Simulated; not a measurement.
Task: a geometry optimisation of CH7GeNS, SMILES N[CH](S)[GeH3], with the DFT code, driven from Python. Give the script and its output. Use: Hartree-Fock, def2-SVP basis, multiplicity 1.

```yaml
atoms:
  - { symbol: N, position_ang: [-0.9095, 1.1012, 0.8570] }
  - { symbol: C, position_ang: [0.0792, 0.1333, 0.6855] }
  - { symbol: S, position_ang: [-0.4412, -1.3855, 1.5358] }
  - { symbol: Ge, position_ang: [0.4614, -0.2421, -1.2089] }
  - { symbol: H, position_ang: [-1.8183, 0.8146, 0.3322] }
  - { symbol: H, position_ang: [-0.6397, 2.0386, 0.3708] }
  - { symbol: H, position_ang: [1.0553, 0.5126, 1.1372] }
  - { symbol: H, position_ang: [0.8803, -1.9834, 1.3340] }
  - { symbol: H, position_ang: [1.5120, -1.2980, -1.2969] }
  - { symbol: H, position_ang: [-0.9179, -0.7949, -1.8122] }
  - { symbol: H, position_ang: [0.8038, 1.0467, -1.9138] }
```

Script `opt.py`:
```python
"""Relax the CH7GeNS molecule."""

from dataclasses import dataclass
import logging
import sys

import dft as az
import numpy as np

logging.basicConfig(stream=sys.stdout, format="[%(levelname)s] %(message)s")
log = logging.getLogger("dft_job")
log.setLevel(logging.INFO)


@dataclass
class Settings:
    basis: str = "def2-SVP"
    xc: str = "HF"


settings = Settings()


def main() -> None:
    ch7gens = (
        az.Crystal.molecule()
        .atom("N", (-0.9095, 1.1012, 0.857))
        .atom("C", (0.0792, 0.1333, 0.6855))
        .atom("S", (-0.4412, -1.3855, 1.5358))
        .atom("Ge", (0.4614, -0.2421, -1.2089))
        .atom("H", (-1.8183, 0.8146, 0.3322))
        .atom("H", (-0.6397, 2.0386, 0.3708))
        .atom("H", (1.0553, 0.5126, 1.1372))
        .atom("H", (0.8803, -1.9834, 1.334))
        .atom("H", (1.512, -1.298, -1.2969))
        .atom("H", (-0.9179, -0.7949, -1.8122))
        .atom("H", (0.8038, 1.0467, -1.9138))
    )

    job = (
        ch7gens.calculation()
        .basis(gaussian=settings.basis)
        .functional(settings.xc)
    )
    symbols = [site.symbol for site in ch7gens.cartesian_sites]
    start = np.array([site.position_ang for site in ch7gens.cartesian_sites], dtype=float)
    report = job.relax(force_tolerance=0.005).run().report
    end = np.array(report["positions_ang"])

    for key in ("converged", "free_energy_ev", "reference_energy_ev", "n_frozen", "n_occupied", "n_virtual"):
        log.info(f"{key:22s} {report[key]}")

    log.info("bond        before    after (A)")
    for i, j in [(0, 1), (0, 4), (0, 5), (1, 2), (1, 3), (1, 6), (2, 7), (3, 8), (3, 9), (3, 10)]:
        d0, d1 = (np.linalg.norm(xyz[i] - xyz[j]) for xyz in (start, end))
        print(f"{symbols[i]}{i}-{symbols[j]}{j}".ljust(10), f"{d0:8.4f} {d1:8.4f}")
    with open("ch7gens_opt.xyz", "w") as handle:
        handle.write(f"{len(symbols)}\nrelaxed CH7GeNS\n")
        handle.writelines(f"{s:2s} {x:11.6f} {y:11.6f} {z:11.6f}\n" for s, (x, y, z) in zip(symbols, end))


if __name__ == "__main__":
    main()
```

Output of `python opt.py`:
```text
[INFO] converged              True
[INFO] free_energy_ev         -69900.54762166156
[INFO] reference_energy_ev    -69900.54762166156
[INFO] n_frozen               0
[INFO] n_occupied             [34, 34]
[INFO] n_virtual              [79, 79]
[INFO] bond        before    after (A)
N0-C1        1.3942   1.4495
N0-H4        1.0879   1.0042
N0-H5        1.0899   1.0032
C1-S2        1.8167   1.8395
C1-Ge3       1.9687   1.9871
C1-H6        1.1405   1.0892
S2-H7        1.4644   1.3356
Ge3-H8       1.4921   1.5359
Ge3-H9       1.6038   1.5345
Ge3-H10      1.5084   1.5394
```

File `ch7gens_opt.xyz` afterwards:
```text
11
relaxed CH7GeNS
N    -0.984283    1.103537    0.853048
C     0.117180    0.180830    0.662335
S    -0.272957   -1.290287    1.695389
Ge    0.458761   -0.287227   -1.238397
H    -1.812485    0.828245    0.356337
H    -0.740432    2.039128    0.585344
H     1.008836    0.647071    1.079447
H     0.683619   -2.103977    1.240760
H     1.560511   -1.349418   -1.368680
H    -0.844241   -0.810898   -1.856959
H     0.890890    0.986094   -1.987925
```

Notes:
- Total energies depend on the basis set; only differences at equal settings carry meaning.
- The end point is the stationary point reached from this start; no frequency run checks that it is a minimum, and the basis set is modest.
- The whole script took 31 s on 1 thread of Intel(R) Xeon(R) 6975P-C (Granite Rapids), on a shared host, peak memory 0.34 GiB.

(Lines on the test bed's own set-up are left out of the output.)
